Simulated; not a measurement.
**CdReAs3: a trial structure relaxed**

Aim: relax CdReAs3 from this start, cubic perovskite type (Pm-3m, No. 221), and see where it ends.

Program: an electronic-structure code. Level of theory: DFT PBE, scalar-relativistic, plane waves, PAW. These are calculated values, not measurements.

**1. The system as given**

Symmetry: Pm-3m, No. 221, cubic system. The conventional cell has a = 4.569 Å, b = 4.569 Å, c = 4.569 Å, α = 90.00°, β = 90.00°, γ = 90.00°. Around Cd (site symmetry m-3m) lie 12 As at 3.23 Å. Re (site symmetry m-3m) is surrounded by 6 As at 2.28 Å. Around As (site symmetry 4/mmm) lie 2 Re at 2.28 Å and 4 Cd at 3.23 Å.

As a file:

```
CELL_PARAMETERS angstrom
4.56890 0.00000 0.00000
0.00000 4.56890 0.00000
0.00000 0.00000 4.56890
ATOMIC_POSITIONS crystal
Cd 0.00000 0.00000 0.00000
Re 0.50000 0.50000 0.50000
As 0.00000 0.50000 0.50000
As 0.50000 0.00000 0.50000
As 0.50000 0.50000 0.00000
```

**2. Probe: one point at the start**

File input.yaml:

```yaml
crystal:
  lattice:
    - [4.5688982114, 0.0, 0.0]
    - [0.0, 4.5688982114, 0.0]
    - [0.0, 0.0, 4.5688982114]
  atoms:
    - { symbol: Cd, position: [0.0, 0.0, 0.0] }
    - { symbol: Re, position: [0.5, 0.5, 0.5] }
    - { symbol: As, position: [0.0, 0.5, 0.5] }
    - { symbol: As, position: [0.5, 0.0, 0.5] }
    - { symbol: As, position: [0.5, 0.5, 0.0] }
basis:
  ecutwfc: 420
kpoints:
  mp_grid: { grid: [4, 4, 4] }
hamiltonian:
  xc: pbe
scf:
  occupations: { method: gaussian, width: 0.1 }
  lower_state_search: "off"
output:
  forces: true
  stress: true
  eigenvalues: true
```

On the command line:

```
dft run input.yaml --threads 1 --pin off --max-ram 2560MiB --backend cpu --events-out ev --progress --plain --runs-dir out
```

Standard output (excerpt; [...] marks lines left out):

```text
[...]
SCF converged after 8 iterations
Free energy (F): -33686.488926 eV
[...]
E sigma→0 (E₀):  -33686.471297 eV
Entropy (-TS):   -0.035259 eV (-7.052 meV/atom)
Fermi energy:    14.570816 eV
[...]
--- Forces (eV/Å), atoms counted from 1 ---
  atom   1  Cd    -0.00000000     0.00000000     0.00000000
  atom   2  Re     0.00000000    -0.00000000    -0.00000000
  atom   3  As     0.00000000     0.00000000    -0.00000000
  atom   4  As     0.00000000     0.00000000    -0.00000000
  atom   5  As    -0.00000000     0.00000000    -0.00000000
[...]
--- Stress (GPa, compression-positive) ---
       27.024246       0.000000       0.000000
        0.000000      27.024246       0.000000
        0.000000       0.000000      27.024246
  P = ⅓ Tr σ = 27.0242 GPa (270.242 kbar)
--- Band table (eV; the first three rows and the last of 10) ---
[...]
```

It took 3.1 s on 1 thread of Arm Neoverse V1, shared host; peak memory 0.36 GiB.

Read-out: pressure 27.0 GPa, largest force 0.00 eV/Å, gap on this mesh none (metal). With stress or forces this large, a rough relaxation on a coarse mesh goes ahead of the careful one.

**3. Coarse relaxation**

Changes to input.yaml since step 2:

```diff
@@ -24 +24,6 @@
   eigenvalues: true
+relax:
+  adjacent_minimum: "off"
+  f_tol: 0.04
+  max_steps: 70
+  cell: { stress_tol: 0.4 }
```

On the command line:

```
dft run input.yaml --threads 1 --pin off --max-ram 2560MiB --backend cpu --events-out ev --progress --plain --runs-dir out
```

Standard output:

```text
Warning: RAYON_NUM_THREADS=1 ignored (pool sized by the plan → 1); use --threads N
Engine: dft, aarch64-unknown-linux-gnu
Pseudopotentials: kind: paw
Pseudopotential: Cd, paw, valence charge 20, recommended cutoff 420 eV (normal), Cd.paw
Pseudopotential: Re, paw, valence charge 15, recommended cutoff 420 eV (normal), Re.paw
Pseudopotential: As, paw, valence charge 15, recommended cutoff 420 eV (normal), As.paw
Functional definition: PBE
  parameter kappa = 0.804
  parameter beta = 0.06672455060314922
  exchange = pbe_x(kappa = kappa, mu = beta*pi^2/3)
  correlation = pbe_c(beta = beta)
Crystal: 5 atoms, lattice volume = 95.375 Å³
Basis set: ecut = 420 eV, 1863 PW (Γ), exchange–correlation on 64×64×64 points (8 copies of the dense FFT grid, shifted against one another)
Bands: 48, of which v1, the nominal top of the filled ones, is band 40 counted from 1 (39 counted from 0)
Symmetry: 48 space group operations
Space group: Pm-3m (ITA 221), of the structure as read, at distance tolerance 4.6e-5 Å
k-points: 10 of 64
Non-local potential: Cd, projectors of the file, l = 0: 3, l = 1: 2, l = 2: 2, l = 3: 1
Non-local potential: Re, projectors of the file, l = 0: 3, l = 1: 2, l = 2: 2, l = 3: 1
Non-local potential: As, projectors of the file, l = 0: 2, l = 1: 2, l = 2: 3, l = 3: 1
PAW form: soft (Blöchl's): semilocal exchange-correlation on the pseudo side does not see the compensation charge
PAW one-centre angular grid: Cd, 590 points (default); XC on 64 Gauss nodes
PAW one-centre angular grid: Re, 590 points (default); XC on 64 Gauss nodes
PAW one-centre angular grid: As, 590 points (default); XC on 64 Gauss nodes
Initial density: superposition of atomic densities (neutral atoms: chi_scale 0, normalization atom), corrected by the library's trained network
Initial wavefunctions: pseudopotential atomic-orbital guess
Functional: x = pbe(κ = 0.804, μ = 0.2195149727645171), c = pbe(β = 0.06672455060314922)
SCF iter   1: F=—  HF=-33686.524346 eV  |F-HF|=—  |Δ(HF+E_count)|=         —  Δρ=1.09e-2  dr2=2.72e-1  ethr=1.77e-3  ⟨swp⟩=6.1  Hψ=1664  notcnv=0
preconditioner: auto → Kerker (q_TF=auto, 2.650 Å⁻¹)  [metal: Δε(μ)=0.050 eV  Ē_g=9.498 eV  σ=0.100 eV  W_gap=0.27  n_scr=26 (ndim 8)  ℏωp=22.2 eV  f_vac=0.000  D(μ)=5.30/eV (n_scr^D=56)]
SCF iter   2: F=—  HF=-33686.501449 eV  |F-HF|=—  |Δ(HF+E_count)|=   2.29e-2  Δρ=6.16e-3  dr2=9.79e-2  ethr=3.40e-4  ⟨swp⟩=1.0  Hψ=560  notcnv=0
SCF iter   3: F=—  HF=-33686.489010 eV  |F-HF|=—  |Δ(HF+E_count)|=   1.24e-2  Δρ=1.46e-3  dr2=1.65e-3  ethr=1.22e-4  ⟨swp⟩=2.0  Hψ=550  notcnv=0
SCF iter   4: F=—  HF=-33686.488946 eV  |F-HF|=—  |Δ(HF+E_count)|=   6.40e-5  Δρ=4.68e-4  dr2=6.92e-4  ethr=2.06e-6  ⟨swp⟩=2.0  Hψ=788  notcnv=0
SCF iter   5: F=—  HF=-33686.488797 eV  |F-HF|=—  |Δ(HF+E_count)|=   1.49e-4  Δρ=2.71e-4  dr2=2.06e-4  ethr=8.65e-7  ⟨swp⟩=2.0  Hψ=628  notcnv=0
SCF iter   6: F=—  HF=-33686.488767 eV  |F-HF|=—  |Δ(HF+E_count)|=   3.03e-5  Δρ=1.59e-4  dr2=4.94e-5  ethr=2.57e-7  ⟨swp⟩=2.0  Hψ=582  notcnv=0
SCF iter   7: F=—  HF=-33686.488926 eV  |F-HF|=—  |Δ(HF+E_count)|=   1.60e-4  Δρ=5.02e-5  dr2=4.49e-6  ethr=6.17e-8  ⟨swp⟩=1.4  Hψ=466  notcnv=0
SCF iter   8: F=-33686.488926 eV  HF=-33686.488926 eV  |F-HF|=1.21e-8  |Δ(HF+E_count)|=   2.91e-7  Δρ=8.17e-6  dr2=4.88e-8  ethr=1.25e-10  ⟨swp⟩=8.2  Hψ=2008  notcnv=0
SCF 1 converged in 8 iterations: F = -33686.488926 eV  dr2 = 4.88e-8
relax step   1: F+E_penalty+E_count = -33686.48892599 eV  Δ(F+E_penalty+E_count) = +0.000e0 eV  max|allowed force component| = 1.697e-28 eV/Å  Δτ_max = 0.0000 Å  P = +27.024 GPa  Ω = 95.375 Å³  (8 SCF iters, dr2 threshold 1.00e-7 eV, accepted)
Crystal: 5 atoms, lattice volume = 110.015 Å³
Basis set: ecut = 420 eV, 2109 PW (Γ), exchange–correlation on 64×64×64 points (8 copies of the dense FFT grid, shifted against one another)
Initial density: handed on by an earlier stage of this run
Initial wavefunctions: those handed on with the density
iter 1 solved again at ethr=2.50e-3 eV; its pass at ethr=3.10e-3 eV (dr2=2.00e0 eV) is discarded
SCF iter   1: F=—  HF=-33688.069286 eV  |F-HF|=—  |Δ(HF+E_count)|=         —  Δρ=2.58e-2  dr2=2.00e0  ethr=2.50e-3  ⟨swp⟩=1.0  Hψ=2562  notcnv=0
preconditioner: auto → Kerker (q_TF=auto, 2.587 Å⁻¹)  [metal: Δε(μ)=0.046 eV  Ē_g=8.786 eV  σ=0.100 eV  W_gap=0.25  n_scr=26 (ndim 8)  ℏωp=20.6 eV  f_vac=0.000  D(μ)=8.28/eV (n_scr^D=80)]
SCF iter   2: F=—  HF=-33687.905297 eV  |F-HF|=—  |Δ(HF+E_count)|=   1.64e-1  Δρ=1.31e-2  dr2=5.78e-1  ethr=2.50e-3  ⟨swp⟩=1.9  Hψ=497  notcnv=0
SCF iter   3: F=—  HF=-33687.845365 eV  |F-HF|=—  |Δ(HF+E_count)|=   5.99e-2  Δρ=3.88e-3  dr2=1.60e-2  ethr=7.23e-4  ⟨swp⟩=2.2  Hψ=592  notcnv=0  defer=7
SCF iter   4: F=—  HF=-33687.845769 eV  |F-HF|=—  |Δ(HF+E_count)|=   4.04e-4  Δρ=1.64e-3  dr2=8.64e-3  ethr=1.99e-5  ⟨swp⟩=2.0  Hψ=813  notcnv=0  defer=8
SCF iter   5: F=—  HF=-33687.843960 eV  |F-HF|=—  |Δ(HF+E_count)|=   1.81e-3  Δρ=1.17e-3  dr2=4.11e-3  ethr=1.08e-5  ⟨swp⟩=2.0  Hψ=608  notcnv=0  defer=8
SCF iter   6: F=—  HF=-33687.843454 eV  |F-HF|=—  |Δ(HF+E_count)|=   5.06e-4  Δρ=1.95e-4  dr2=7.05e-5  ethr=5.13e-6  ⟨swp⟩=2.2  Hψ=553  notcnv=0  defer=8
SCF iter   7: F=—  HF=-33687.843491 eV  |F-HF|=—  |Δ(HF+E_count)|=   3.64e-5  Δρ=5.16e-5  dr2=4.70e-6  ethr=8.82e-8  ⟨swp⟩=2.0  Hψ=696  notcnv=0  defer=8
SCF iter   8: F=—  HF=-33687.843491 eV  |F-HF|=—  |Δ(HF+E_count)|=   2.51e-7  Δρ=1.77e-5  dr2=5.97e-7  ethr=5.87e-9  ⟨swp⟩=2.0  Hψ=764  notcnv=0  defer=8
SCF iter   9: F=-33687.843491 eV  HF=-33687.843491 eV  |F-HF|=1.86e-8  |Δ(HF+E_count)|=   1.34e-8  Δρ=4.19e-6  dr2=2.76e-8  ethr=6.25e-10  ⟨swp⟩=9.2  Hψ=1897  notcnv=0
SCF 2 converged in 9 iterations: F = -33687.843491 eV  dr2 = 2.76e-8
relax step   2: F+E_penalty+E_count = -33687.84349116 eV  Δ(F+E_penalty+E_count) = -1.355e0 eV  max|allowed force component| = 3.366e-30 eV/Å  Δτ_max = 0.0000 Å  P = +5.304 GPa  Ω = 110.015 Å³  energy of the carried Pulay correction = -4.940e-3 eV  (9 SCF iters, dr2 threshold 5.00e-7 eV, accepted)
Crystal: 5 atoms, lattice volume = 114.293 Å³
Basis set: ecut = 420 eV, 2205 PW (Γ), exchange–correlation on 64×64×64 points (8 copies of the dense FFT grid, shifted against one another)
iter 1 solved again at ethr=1.59e-4 eV; its pass at ethr=3.10e-3 eV (dr2=1.27e-1 eV) is discarded
SCF iter   1: F=—  HF=-33687.941840 eV  |F-HF|=—  |Δ(HF+E_count)|=         —  Δρ=6.41e-3  dr2=1.27e-1  ethr=1.59e-4  ⟨swp⟩=1.9  Hψ=2099  notcnv=0
preconditioner: auto → Kerker (q_TF=auto, 2.571 Å⁻¹)  [metal: Δε(μ)=0.042 eV  Ē_g=8.580 eV  σ=0.100 eV  W_gap=0.23  n_scr=26 (ndim 8)  ℏωp=20.3 eV  f_vac=0.000  D(μ)=11.43/eV (n_scr^D=146)]
SCF iter   2: F=—  HF=-33687.933657 eV  |F-HF|=—  |Δ(HF+E_count)|=   8.18e-3  Δρ=3.42e-3  dr2=3.95e-2  ethr=1.58e-4  ⟨swp⟩=1.0  Hψ=480  notcnv=0
SCF iter   3: F=—  HF=-33687.931105 eV  |F-HF|=—  |Δ(HF+E_count)|=   2.55e-3  Δρ=8.33e-4  dr2=1.25e-3  ethr=4.94e-5  ⟨swp⟩=2.0  Hψ=659  notcnv=0
SCF iter   4: F=—  HF=-33687.929445 eV  |F-HF|=—  |Δ(HF+E_count)|=   1.66e-3  Δρ=5.67e-4  dr2=2.38e-4  ethr=1.56e-6  ⟨swp⟩=2.0  Hψ=807  notcnv=0
SCF iter   5: F=—  HF=-33687.929441 eV  |F-HF|=—  |Δ(HF+E_count)|=   3.92e-6  Δρ=1.61e-4  dr2=4.54e-5  ethr=2.97e-7  ⟨swp⟩=2.0  Hψ=829  notcnv=0
SCF iter   6: F=—  HF=-33687.929328 eV  |F-HF|=—  |Δ(HF+E_count)|=   1.13e-4  Δρ=6.66e-5  dr2=8.87e-6  ethr=5.67e-8  ⟨swp⟩=2.0  Hψ=807  notcnv=0
SCF iter   7: F=-33687.929316 eV  HF=-33687.929316 eV  |F-HF|=1.46e-8  |Δ(HF+E_count)|=   1.24e-5  Δρ=1.48e-5  dr2=3.57e-7  ethr=6.25e-10  ⟨swp⟩=5.4  Hψ=2536  notcnv=0
SCF 3 converged in 7 iterations: F = -33687.929316 eV  dr2 = 3.57e-7
relax step   3: F+E_penalty+E_count = -33687.92931593 eV  Δ(F+E_penalty+E_count) = -8.582e-2 eV  max|allowed force component| = 1.693e-29 eV/Å  Δτ_max = 0.0000 Å  P = +1.354 GPa  Ω = 114.293 Å³  energy of the carried Pulay correction = -6.254e-3 eV  (7 SCF iters, dr2 threshold 5.00e-7 eV, accepted)
Crystal: 5 atoms, lattice volume = 116.049 Å³
Basis set: ecut = 420 eV, 2301 PW (Γ), exchange–correlation on 64×64×64 points (8 copies of the dense FFT grid, shifted against one another)
iter 1 solved again at ethr=2.53e-5 eV; its pass at ethr=3.10e-3 eV (dr2=2.02e-2 eV) is discarded
SCF iter   1: F=—  HF=-33687.937522 eV  |F-HF|=—  |Δ(HF+E_count)|=         —  Δρ=2.42e-3  dr2=1.83e-2  ethr=2.53e-5  ⟨swp⟩=2.0  Hψ=2292  notcnv=0
preconditioner: auto → Kerker (q_TF=auto, 2.564 Å⁻¹)  [metal: Δε(μ)=0.041 eV  Ē_g=8.491 eV  σ=0.100 eV  W_gap=0.22  n_scr=26 (ndim 8)  ℏωp=20.1 eV  f_vac=0.000  D(μ)=11.15/eV (n_scr^D=146)]
SCF iter   2: F=—  HF=-33687.936385 eV  |F-HF|=—  |Δ(HF+E_count)|=   1.14e-3  Δρ=1.32e-3  dr2=6.01e-3  ethr=2.29e-5  ⟨swp⟩=1.0  Hψ=480  notcnv=0
SCF iter   3: F=—  HF=-33687.935790 eV  |F-HF|=—  |Δ(HF+E_count)|=   5.95e-4  Δρ=2.21e-4  dr2=5.44e-5  ethr=7.52e-6  ⟨swp⟩=1.6  Hψ=489  notcnv=0
SCF iter   4: F=—  HF=-33687.935812 eV  |F-HF|=—  |Δ(HF+E_count)|=   2.23e-5  Δρ=5.24e-5  dr2=4.59e-6  ethr=6.79e-8  ⟨swp⟩=2.0  Hψ=811  notcnv=0
SCF iter   5: F=—  HF=-33687.935810 eV  |F-HF|=—  |Δ(HF+E_count)|=   1.79e-6  Δρ=3.27e-5  dr2=2.19e-6  ethr=5.74e-9  ⟨swp⟩=2.0  Hψ=799  notcnv=0
SCF iter   6: F=-33687.935810 eV  HF=-33687.935810 eV  |F-HF|=1.51e-7  |Δ(HF+E_count)|=   4.95e-8  Δρ=1.10e-5  dr2=3.20e-7  ethr=6.25e-10  ⟨swp⟩=3.6  Hψ=2111  notcnv=0
SCF 4 converged in 6 iterations: F = -33687.935810 eV  dr2 = 3.20e-7
relax step   4: F+E_penalty+E_count = -33687.93581012 eV  Δ(F+E_penalty+E_count) = -6.494e-3 eV  max|allowed force component| = 6.805e-29 eV/Å  Δτ_max = 0.0000 Å  P = -0.054 GPa  Ω = 116.049 Å³  energy of the carried Pulay correction = -6.779e-3 eV  (6 SCF iters, dr2 threshold 5.00e-7 eV, accepted)
Basis set: ecut = 420 eV, 2301 PW (Γ), exchange–correlation on 72×72×72 points (8 copies of the dense FFT grid, shifted against one another)
Initial wavefunctions: pseudopotential atomic-orbital guess (no wavefunctions were taken with the density)
iter 1 solved again at ethr=1.85e-7 eV; its pass at ethr=3.10e-3 eV (dr2=1.48e-4 eV) is discarded
SCF iter   1: F=—  HF=-33687.945593 eV  |F-HF|=—  |Δ(HF+E_count)|=         —  Δρ=2.99e-4  dr2=1.21e-5  ethr=1.85e-7  ⟨swp⟩=3.0  Hψ=2734  notcnv=0
preconditioner: auto → Kerker (q_TF=auto, 2.564 Å⁻¹)  [metal: Δε(μ)=0.065 eV  Ē_g=8.491 eV  σ=0.100 eV  W_gap=0.35  n_scr=26 (ndim 8)  ℏωp=20.1 eV  f_vac=0.000  D(μ)=10.62/eV (n_scr^D=122)]
SCF iter   2: F=—  HF=-33687.945662 eV  |F-HF|=—  |Δ(HF+E_count)|=   6.92e-5  Δρ=1.59e-4  dr2=3.57e-6  ethr=1.52e-8  ⟨swp⟩=2.0  Hψ=844  notcnv=0
SCF iter   3: F=—  HF=-33687.945708 eV  |F-HF|=—  |Δ(HF+E_count)|=   4.54e-5  Δρ=1.99e-5  dr2=1.20e-7  ethr=4.46e-9  ⟨swp⟩=2.0  Hψ=873  notcnv=0
SCF iter   4: F=—  HF=-33687.945708 eV  |F-HF|=—  |Δ(HF+E_count)|=   2.72e-7  Δρ=4.88e-6  dr2=1.98e-8  ethr=1.49e-10  ⟨swp⟩=2.0  Hψ=801  notcnv=0
SCF iter   5: F=—  HF=-33687.945708 eV  |F-HF|=—  |Δ(HF+E_count)|=   1.08e-8  Δρ=1.66e-6  dr2=4.61e-9  ethr=2.48e-11  ⟨swp⟩=2.2  Hψ=838  notcnv=0
SCF iter   6: F=-33687.945708 eV  HF=-33687.945708 eV  |F-HF|=2.11e-10  |Δ(HF+E_count)|=  8.88e-10  Δρ=6.88e-7  dr2=8.77e-10  ethr=4.00e-12  ⟨swp⟩=4.2  Hψ=1449  notcnv=0
SCF 5 converged in 6 iterations: F = -33687.945708 eV  dr2 = 8.77e-10
relax step   5: F+E_penalty+E_count = -33687.94570813 eV  Δ(F+E_penalty+E_count) = -9.898e-3 eV  max|allowed force component| = 9.614e-29 eV/Å  Δτ_max = 0.0000 Å  P = +0.046 GPa  Ω = 116.049 Å³  stress off target by 4.60e-2 GPa  SCF on the basis re-selected at this cell (its energy is not comparable with the rows above)  (6 SCF iters)
basis re-selected at this cell: Δ(F+E_penalty+E_count) = -9.898e-3 eV, ΔP = +0.100 GPa vs the last step (what re-selecting the basis moved, of the pressure what is left beyond the Pulay correction that the steps carried, after the strain that the cell walked since its last selection, with what the two solves' SCF thresholds leave and, on support functions, any second-order correction that the steps lacked; it is no measure of the basis error at this ecutwfc). The dense FFT grid was sized anew with the basis: this SCF ran on 36×36×36 points, the steps before it on 32×32×32, so part of this shift can come from that change (see relax.cell in the input reference). This SCF's stress stands 4.60e-2 GPa from its target on what of the cell is left free (relax.cell.stress_tol is 4.00e-1 GPa) and its largest allowed force component is 9.61e-29 eV/Å (relax.f_tol is 4.00e-2 eV/Å): within both
SCF converged after 6 iterations
Free energy (F): -33687.945708 eV
Harris-Foulkes:  -33687.945708 eV  (|F-HF|=2.11e-10)
Internal energy: -33687.892614 eV  (E = F + TS)
E sigma→0 (E₀):  -33687.919161 eV
Entropy (-TS):   -0.053094 eV (-10.619 meV/atom)
Fermi energy:    11.169163 eV
--- Per-component energies (eV) ---
  E_band       = -1402.506752
  E_kinetic    = 1351.503343
  E_local      = -9908.043838  (includes V_loc(G=0)·N_el)
  E_nonlocal   = -1928.974690
  E_hartree    = 4914.201568
  E_xc         = -814.758265
  E_vxc        = -758.613018  (∫ρ·V_xc dr)
  E_paw        = -18247.431134  (= ΣΔE_a)
  E_vpaw       = 13.217635  (= ΣTr[D̂ρ^β])
  E_aug_tail   = -0.000038  (compensation charges beyond the density's cutoff)
  E_ewald      = -9054.389559
  E_smearing   = -0.053094  (= −TS)
  E_closure    = 0.000000  (closes the sum)
  Σ components = -33687.945708   (vs F -33687.945708, Δ=0.00e0)
--- Forces (eV/Å), atoms counted from 1 ---
  atom   1  Cd     0.00000000     0.00000000     0.00000000
  atom   2  Re     0.00000000    -0.00000000     0.00000000
  atom   3  As    -0.00000000    -0.00000000     0.00000000
  atom   4  As    -0.00000000    -0.00000000     0.00000000
  atom   5  As    -0.00000000     0.00000000     0.00000000
  max |Σ_I F_I| component: 1.08e-28 eV/Å
--- Stress (GPa, compression-positive) ---
        0.045964      -0.000000       0.000000
       -0.000000       0.045964      -0.000000
        0.000000      -0.000000       0.045964
  P = ⅓ Tr σ = 0.0460 GPa (0.460 kbar)
--- Band table (eV; the first three rows and the last of 10) ---
  k-point 0: bands = ["-91.1049", "-69.3226", "-52.1641", "-52.1641", "-52.1641", "-31.3012", "-31.3012", "-31.3012", "-25.1516", "-25.1516", "-25.1506", "-25.1506", "-25.1506", "-25.1461", "-25.0711", "-25.0698", "-25.0698", "-25.0693", "-25.0693", "-25.0693", "-25.0566", "-25.0566", "-25.0566", "-1.9938", "0.2414", "0.2414", "3.0139", "3.0139", "3.0139", "3.0519", "3.0519", "6.9922", "6.9922", "6.9922", "8.9858", "8.9858", "8.9858", "9.1906", "10.6389", "10.6389", "10.6389", "11.5637", "11.5637", "11.5852", "11.5852", "11.5852", "15.2432", "16.4794"]
  k-point 1: bands = ["-91.1049", "-69.3226", "-52.1641", "-52.1641", "-52.1641", "-31.3089", "-31.3014", "-31.3014", "-25.1516", "-25.1509", "-25.1506", "-25.1506", "-25.1506", "-25.1468", "-25.0707", "-25.0698", "-25.0694", "-25.0672", "-25.0672", "-25.0581", "-25.0581", "-25.0580", "-25.0566", "-1.7159", "0.1794", "0.2801", "2.9907", "2.9907", "3.0109", "3.0158", "3.0601", "6.0790", "7.1343", "7.1343", "8.3756", "8.3756", "8.6114", "8.9938", "10.2508", "11.0537", "11.2434", "11.2434", "11.6041", "11.8913", "11.8913", "12.7933", "15.9284", "16.7673"]
  k-point 2: bands = ["-91.1049", "-69.3225", "-52.1641", "-52.1641", "-52.1641", "-31.3166", "-31.3016", "-31.3016", "-25.1516", "-25.1506", "-25.1506", "-25.1506", "-25.1498", "-25.1479", "-25.0706", "-25.0698", "-25.0694", "-25.0630", "-25.0630", "-25.0617", "-25.0617", "-25.0566", "-25.0457", "-1.3481", "0.0258", "0.3204", "2.9679", "2.9682", "2.9682", "3.0177", "3.0672", "5.5580", "7.3549", "7.3549", "7.5057", "7.8890", "7.8890", "9.0019", "9.9447", "11.5103", "11.5103", "11.6229", "12.3083", "12.3409", "12.3409", "12.8814", "14.9543", "16.1746"]
  k-point 9: bands = ["-91.1049", "-69.3224", "-52.1641", "-52.1641", "-52.1641", "-31.3175", "-31.3175", "-31.3175", "-25.1526", "-25.1498", "-25.1498", "-25.1498", "-25.1496", "-25.1496", "-25.0626", "-25.0626", "-25.0626", "-25.0613", "-25.0613", "-25.0613", "-25.0450", "-25.0450", "-25.0450", "0.2769", "0.2769", "0.2769", "3.0502", "3.0502", "3.1257", "3.1257", "3.1257", "3.9048", "5.8148", "5.8148", "5.8148", "6.1037", "6.1037", "8.9373", "11.6035", "11.6035", "11.6035", "12.7255", "12.7255", "12.7255", "17.5092", "17.5092", "17.5092", "18.8643"]
--- Relaxed structure (4 steps of the walk, 4 accepted, 1 SCFs on fresh bases) ---
  F+E_penalty+E_count = -33687.94570813 eV   max|allowed force component| = 9.614e-29 eV/Å   (the final SCF, on the basis selected at the relaxed cell)
  cell:  # Å, volume = 116.0487 Å³
    - [4.877681760373311, 2.6481536735324493e-34, -4.493836536903551e-34]
    - [2.6481536735324493e-34, 4.877681760373311, 0.0]
    - [3.2098832406453932e-34, 0.0, 4.877681760373311]
  atoms:
    - { symbol: Cd, position: [4.083576712197363e-36, -1.5368299456176447e-37, 1.9320147885601322e-36] }
    - { symbol: Re, position: [0.5000000000000001, 0.5000000000000001, 0.5000000000000001] }
    - { symbol: As, position: [-2.7223844747684236e-36, 0.5000000000000001, 0.5000000000000001] }
    - { symbol: As, position: [0.5000000000000001, 2.8541127557134795e-37, 0.5000000000000001] }
    - { symbol: As, position: [0.5000000000000001, 0.5000000000000001, -2.6345656207668146e-37] }
```

Wall time 19 s (1 thread of Arm Neoverse V1, shared host); peak memory 0.38 GiB.

Step by step:

```csv
step,energy from step 1 (eV/cell),largest force component (eV/Å),pressure (GPa),volume (Å³)
1,0.0000,0.0000,27.02,95.37
2,-1.3546,0.0000,5.30,110.01
3,-1.4404,0.0000,1.35,114.29
4,-1.4469,0.0000,-0.05,116.05
5,-1.4568,0.0000,0.05,116.05
```

Step 1 is the start. Step 5 repeats the geometry before it on a plane-wave basis chosen anew for that cell, so its energy need not be comparable with the rows above.

|  | before | after | change |
| --- | --- | --- | --- |
| a (Å) | 4.569 | 4.878 | +6.8 % |
| b (Å) | 4.569 | 4.878 | +6.8 % |
| c (Å) | 4.569 | 4.878 | +6.8 % |
| volume (Å³/atom) | 19.07 | 23.21 | +21.7 % |
| shortest distance (Å) | 2.284 | 2.439 | +6.8 % |
| space group (0.01 Å) | Pm-3m | Pm-3m | same |

Forces and stress were held to the start's 48 operations: a distortion of lower symmetry was not tested.

(Continued in part 2 of 2.)
